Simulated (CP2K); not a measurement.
# A workflow on CH2BCl2 (SMILES [CH2]B(Cl)Cl), part 2 of 2

CP2K 2026.2. Earlier steps stand in the parts before.

### Step 3. The harmonic vibrations at AM1 (run 2)

File run.py:

```python
import numpy as np
from ase import Atoms
from ase.calculators.cp2k import CP2K
from ase.vibrations import Vibrations
from ase.thermochemistry import IdealGasThermo

atoms = Atoms(['C', 'B', 'Cl', 'Cl', 'H', 'H'],
              positions=[(6.692684, 8.580349, 6.997134),
                         (6.858850, 7.081189, 7.109180),
                         (7.322903, 6.373602, 8.598802),
                         (6.584384, 6.078681, 5.747325),
                         (7.568050, 9.218502, 7.071405),
                         (5.700703, 8.994579, 6.844070)])
atoms.set_cell([13.9, 15.1, 14.9])
atoms.center()
inp = """
&FORCE_EVAL
   METHOD QS
   &DFT
      CHARGE 0
      MULTIPLICITY 2
      UNRESTRICTED_KOHN_SHAM T
      &QS
         METHOD AM1
         EPS_DEFAULT 1.0E-10
         &SE
            &COULOMB
               CUTOFF [angstrom] 50
               RC_RANGE [angstrom] 0
            &END COULOMB
            &EXCHANGE
               CUTOFF [angstrom] 50
               RC_RANGE [angstrom] 0
            &END EXCHANGE
         &END SE
      &END QS
      &POISSON
         PERIODIC NONE
         POISSON_SOLVER ANALYTIC
      &END POISSON
      &SCF
         SCF_GUESS ATOMIC
         EPS_SCF 1.0E-08
         MAX_SCF 80
         ADDED_MOS 2
         &DIAGONALIZATION
            ALGORITHM STANDARD
         &END DIAGONALIZATION
         &MIXING
            METHOD DIRECT_P_MIXING
            ALPHA 0.4
         &END MIXING
      &END SCF
      &PRINT
         &MOMENTS
            PERIODIC F
            REFERENCE COM
            MAX_MOMENT 1
         &END MOMENTS
         &MULLIKEN OFF
         &END MULLIKEN
         &HIRSHFELD OFF
         &END HIRSHFELD
      &END PRINT
   &END DFT
   &SUBSYS
   &END SUBSYS
&END FORCE_EVAL
"""
calc = CP2K(command="cp2k.psmp -s", label="job", inp=inp, basis_set=None, basis_set_file=None, potential_file=None, pseudo_potential=None, xc=None, cutoff=None, max_scf=None, charge=None, uks=False,
            force_eval_method=None, print_level="LOW", poisson_solver=None, stress_tensor=False)
atoms.calc = calc
energy = atoms.get_potential_energy()
print(f"energy {energy:.6f} eV")
vib = Vibrations(atoms, delta=0.02)
vib.run()
vib.summary()
modes = vib.get_energies()[-12:]
thermo = IdealGasThermo(vib_energies=modes, potentialenergy=energy, atoms=atoms, geometry="nonlinear", symmetrynumber=2, spin=0.5, ignore_imag_modes=True)
thermo.get_gibbs_energy(temperature=298.15, pressure=101325.0)
```

On the command line:

```console
$ OMP_NUM_THREADS=1 python run.py
```

The log of the run:

```text
energy -973.685001 eV
---------------------
  #    meV     cm^-1
---------------------
  0    0.9i      7.4i
  1    0.0i      0.2i
  2    0.0i      0.0i
  3    0.0       0.2
  4    0.3       2.8
  5    0.5       3.9
  6    9.4      75.4
  7   33.2     268.1
  8   35.5     286.2
  9   51.0     411.3
 10   67.2     542.4
 11   83.1     670.1
 12   98.1     791.5
 13  107.9     870.3
 14  155.4    1253.7
 15  186.6    1505.3
 16  400.9    3233.5
 17  401.2    3236.2
---------------------
Zero-point energy: 0.815 eV
Enthalpy components at T = 298.15 K:
===============================
Enthalpy components at T = 298.15 K:
===============================
E_pot               -973.685 eV
E_ZPE                  0.815 eV
Cv_trans (0->T)        0.039 eV
Cv_rot (0->T)          0.039 eV
Cv_vib (0->T)          0.067 eV
-------------------------------
U                   -972.726 eV
===============================
(C_v -> C_p)           0.026 eV
-------------------------------
H                   -972.700 eV
===============================

Entropy components at T = 298.15 K and P = 101325.0 Pa:
=================================================
{"":15s}{"S":13s}     {"T*S:13s}
S_trans (1 bar)    0.0017178 eV/K        0.512 eV
S_rot              0.0010808 eV/K        0.322 eV
S_elec             0.0000597 eV/K        0.018 eV
S_vib              0.0004056 eV/K        0.121 eV
S (1 bar -> P)    -0.0000011 eV/K       -0.000 eV
-------------------------------------------------
S                  0.0032628 eV/K        0.973 eV
=================================================

Free energy components at T = 298.15 K and P = 101325.0 Pa:
=======================
    H       -972.700 eV
 -T*S         -0.973 eV
-----------------------
    G       -973.673 eV
=======================
```

job.out, cut to the lines that bear on the results:

```text
CP2K| version string:                                       CP2K version 2026.2
[...]
 GLOBAL| Method name                                                        CP2K
[...]
 GLOBAL| Run type                                                   ENERGY_FORCE
[...]
 *** WARNING in qs_kind_types.F:2264 :: Information provided in the input ***
 *** file regarding BASIS for KIND <C> will be ignored!                   ***
 *** WARNING in qs_kind_types.F:2264 :: Information provided in the input ***
 *** file regarding BASIS for KIND <B> will be ignored!                   ***
 *** WARNING in qs_kind_types.F:2264 :: Information provided in the input ***
 *** file regarding BASIS for KIND <Cl> will be ignored!                  ***
 *** WARNING in qs_kind_types.F:2264 :: Information provided in the input ***
 *** file regarding BASIS for KIND <H> will be ignored!                   ***
[...]
                             - Atoms:                                          6
[...]
                             - Spherical basis functions:                     18
[...]
 Number of electrons:                                                         12
[...]
     1 P_Mix/Diag. 0.40E+00    0.0     0.47916395       -31.7198527714 -3.17E+01
[...]
  *** SCF run converged in    32 steps ***
[...]
 ENERGY| Total FORCE_EVAL ( QS ) energy [hartree]            -35.782266939578058
[...]
 ENERGY| Total FORCE_EVAL ( QS ) energy [hartree]            -35.781802749353076
[...]
    24 DIIS/Diag.  0.10E-07    0.0     8.3414E-09       -35.7822017386  0.00E+00
  *** SCF run converged in    24 steps ***
  Core-core repulsion energy [eV]:                           1125.42574810479914
  Core Hamiltonian energy [eV]:                             -1569.19796713415076
  Two-electron integral energy [eV]:                        -1059.82201542254984
  Electronic energy [eV]:                                   -2099.10897484542556
  Total energy [eV]:                                         -973.68322674062665
  Atomic reference energy [eV]:                               972.05073799013689
  Heat of formation [kcal/mol]:                               -37.64608789839714
[...]
 SE_DIPOLE| Moment [Debye]          0.16161105      -1.43390397       0.04324000
 SE_DIPOLE| Derivative [a.u.]
```

Run time: 5.1 s. Hardware: 1 thread of Arm Neoverse N1, shared host; peak memory 0.14 GiB.

### Step 4. Outcome

The summary covers parts 1 to 2.

| quantity | value |
| --- | --- |
| run 1, AM1: total energy at the end | -35.78227 Eh |
| run 1, AM1: dipole moment | 1.45 D |
| run 1, AM1: heat of formation | -37.7 kcal/mol |
| run 2, AM1: total energy | -35.78226 Eh |
| run 2, AM1: lowest harmonic wavenumber | 75 cm⁻¹ |
| run 2, AM1: highest harmonic wavenumber | 3236 cm⁻¹ |
| run 2, AM1: zero-point energy | 78.6 kJ/mol |
| run 2, AM1: ideal-gas entropy at 298.15 K (symmetry number 2 as used) | 75.2 cal/(mol K) |

**Reading.** The optimisation (run 1, AM1) took 46 steps. All 12 modes (run 2, AM1) are real, so the shape is a minimum at this level.
